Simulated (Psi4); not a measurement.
# HF/cc-pVTZ (density fitting, sweep point 5) run of CH8N2Si (SMILES C[SiH](N)N)

We compute a single-point energy of CH8N2Si. The job is set up through a Python script.

The calculation is run with Psi4 1.11.

## 1. The structure to begin with

The species is CH8N2Si (12 atoms), typed as a singlet with charge 0. SMILES: `C[SiH](N)N`. The coordinates come from a PBE0-D4/def2-TZVP relaxation.

Bond lengths: C1–Si2 1.868 Å, Si2–N3 1.714 Å, Si2–N4 1.717 Å, C1–H5 1.093 Å, C1–H6 1.093 Å, C1–H7 1.094 Å, Si2–H8 1.496 Å, N3–H9 1.007 Å, N3–H10 1.006 Å, N4–H11 1.006 Å, N4–H12 1.007 Å. Some angles: C1–Si2–N3 117.3°, C1–Si2–N4 105.8°, N3–Si2–N4 106.7°, C1–Si2–H8 108.0°, N3–Si2–H8 103.2°, N4–Si2–H8 116.3°, Si2–C1–H5 111.2°, Si2–C1–H6 110.4°, Si2–C1–H7 111.4°, Si2–N3–H9 121.8°.

## 2. A single-point energy at HF/cc-pVTZ (density fitting, sweep point 5)

Contents of calc.py:

```python
import psi4

psi4.set_memory(1600000000)
psi4.set_num_threads(1)
psi4.set_output_file('run.log', False)

molecule = psi4.geometry("""
0 1
C     -0.816400     1.260400    -0.464600
Si    -0.142300    -0.286000     0.337500
N      1.339400    -0.148600     1.187800
N      0.123800    -1.399000    -0.942100
H     -0.114400     1.661900    -1.200200
H     -0.998500     2.031900     0.287800
H     -1.765600     1.064900    -0.972800
H     -1.106700    -0.713400     1.397800
H      2.189600     0.134100     0.728900
H      1.351600     0.061000     2.171200
H     -0.478300    -1.407200    -1.748500
H      0.494800    -2.315000    -0.748900
units angstrom
symmetry c1
""")

psi4.set_options({
    'basis': 'cc-pVTZ',
    'scf_type': 'df',
    'orbital_optimizer_package': 'ooo',
})

e = psi4.energy('hf', molecule=molecule)
print(f'total energy {e:.8f} hartree = {e * 27.211386:.5f} eV')
for k, v in sorted(psi4.core.scalar_variables().items()):
    print(f'{k:45s} {v:18.10f}')
```

The run is started by

```bash
$ python calc.py
```

run.log:

```text
h
    h
    h

    -----------------------------------------------------------------------

    Memory:     1.5 GiB
    Threads:    1
                ecpint, einsums, f̶o̶r̶t̶e̶, gauxc, gcp, g̶d̶m̶a̶, geometric, g̶p̶u̶_̶d̶f̶c̶c̶,
                i̶n̶t̶e̶g̶r̶a̶t̶o̶r̶x̶x̶, i̶p̶i̶, libefp, m̶d̶i̶, m̶p̶2̶d̶, m̶r̶c̶c̶, ooo,
                o̶p̶e̶n̶f̶e̶r̶m̶i̶o̶n̶p̶s̶i̶4̶, pcmsolver, p̶s̶i̶4̶f̶o̶c̶k̶c̶i̶, p̶s̶i̶x̶a̶s̶,
                p̶y̶e̶i̶n̶s̶u̶m̶s̶, r̶e̶s̶p̶, s̶i̶m̶i̶n̶t̶, s̶n̶s̶m̶p̶2̶,
                v̶2̶r̶d̶m̶_̶c̶a̶s̶s̶c̶f̶

   => Loading Basis Set <=

    Name: CC-PVTZ
    Role: ORBITAL
    Keyword: BASIS

         ---------------------------------------------------------
                                   SCF
                              RHF Reference
                        1 Threads,   1525 MiB Core
         ---------------------------------------------------------

  ==> Geometry <==

    Molecular point group: c1
    Full point group: C1

    Geometry (in Angstrom), charge = 0, multiplicity = 1:

       Center              X                  Y                   Z               Mass
    ------------   -----------------  -----------------  -----------------  -----------------
         C           -0.898988997369     1.444835254511    -0.559571939258    12.000000000000
         SI          -0.224888997369    -0.101564745489     0.242528060742    27.976926534650
         N            1.256811002631     0.035835254511     1.092828060742    14.003074004430
[... 8 lines of this table left out ...]
         H            0.412211002631    -2.130564745489    -0.843871939258     1.007825032230

  Running in c1 symmetry.

  Rotational constants: A =      0.21378  B =      0.18240  C =      0.11475 [cm^-1]
  Rotational constants: A =   6409.02479  B =   5468.31408  C =   3439.99384 [MHz]
  Nuclear repulsion =  182.049229386994000

[... 78 lines left out ...]
                           Total Energy        Delta E     RMS |[F,P]|
[... 1 line left out ...]
   @DF-RHF iter SAD:  -439.62818824515051   -4.39628e+02   0.00000e+00
   @DF-RHF iter   1:  -440.27463975339464   -4.40275e+02   2.93746e-03 ADIIS+DIIS
   @DF-RHF iter   2:  -440.45064134718717   -1.76002e-01   1.55334e-03 EDIIS+DIIS
   @DF-RHF iter   3:  -440.50565219198944   -5.50108e-02   2.02097e-04 ADIIS+DIIS
   @DF-RHF iter   4:  -440.50771751259009   -2.06532e-03   6.30255e-05 ADIIS+DIIS
   @DF-RHF iter   5:  -440.50787499183895   -1.57479e-04   1.49389e-05 DIIS
   @DF-RHF iter   6:  -440.50788594272541   -1.09509e-05   4.31402e-06 DIIS
   @DF-RHF iter   7:  -440.50788694148122   -9.98756e-07   1.40966e-06 DIIS
   @DF-RHF iter   8:  -440.50788703513598   -9.36548e-08   3.61457e-07 Converged
  Energy and wave function converged.
[... 1 line left out ...]
  ==> Post-Iterations <==

    Orbital Energies [Eh]
    ---------------------

    Doubly Occupied:

       1A    -68.766531     2A    -15.518344     3A    -15.517682
       4A    -11.190162     5A     -6.110467     6A     -4.217586
       7A     -4.217390     8A     -4.217052     9A     -1.135387
      10A     -1.107672    11A     -0.931897    12A     -0.692635
      13A     -0.650064    14A     -0.644400    15A     -0.565091
      16A     -0.553036    17A     -0.532744    18A     -0.500021
      19A     -0.458062    20A     -0.398685    21A     -0.382673

    Virtual:

      22A      0.135435    23A      0.159957    24A      0.170253
      25A      0.196287    26A      0.207069    27A      0.226371
      28A      0.232633    29A      0.240977    30A      0.248304
[... 68 lines of this table left out ...]
     235A     12.816850   236A     13.310204

    Final Occupation by Irrep:
              A
    DOCC [    21 ]
    NA   [    21 ]
    NB   [    21 ]

  @DF-RHF Final Energy:  -440.50788703513427

   => Energetics <=

    Nuclear Repulsion Energy =            182.0492293869939999
    One-Electron Energy =                -968.4990748085681389
    Two-Electron Energy =                 345.9419583864398078
    Total Energy =                       -440.5078870351342744

Computation Completed

Properties will be evaluated at   0.000000,   0.000000,   0.000000 [a0]

Properties computed using the SCF density matrix

 Multipole Moments:

 ------------------------------------------------------------------------------------
     Multipole            Electronic (a.u.)      Nuclear  (a.u.)        Total (a.u.)
 ------------------------------------------------------------------------------------

 L = 1.  Multiply by 2.5417464519 to convert [e a0] to [Debye]
 Dipole X            :          1.1605856           -1.0288385            0.1317471
 Dipole Y            :         -1.8372142            1.8702255            0.0330112
 Dipole Z            :          0.6710528           -0.7865445           -0.1154918
 Magnitude           :                                                    0.1782846

 ------------------------------------------------------------------------------------

	total time  =          4 seconds =       0.07 minutes
```

The script printed:

```text
total energy -440.50788704 hartree = -11986.83015 eV
CURRENT ENERGY                                   -440.5078870351
CURRENT REFERENCE ENERGY                         -440.5078870351
HF KINETIC ENERGY                                 440.3324314952
HF POTENTIAL ENERGY                              -880.8403185303
HF TOTAL ENERGY                                  -440.5078870351
HF VIRIAL RATIO                                     2.0003984615
NUCLEAR REPULSION ENERGY                          182.0492293870
ONE-ELECTRON ENERGY                              -968.4990748086
SCF ITERATION ENERGY                             -440.5078870351
SCF ITERATIONS                                      8.0000000000
SCF TOTAL ENERGY                                 -440.5078870351
TWO-ELECTRON ENERGY                               345.9419583864
```

Wall time 4.2 s (1 thread of Intel Xeon 6975P-C (Granite Rapids), shared host); peak memory 0.59 GiB.

## 3. Results

Level: HF/cc-pVTZ (density fitting, sweep point 5).

| quantity | value |
| --- | --- |
| total energy | -440.50789 Eh |
| dipole moment | 0.45 D |
| HOMO energy | -10.41 eV |
| LUMO energy | 3.69 eV |
| HOMO–LUMO gap | 14.10 eV |
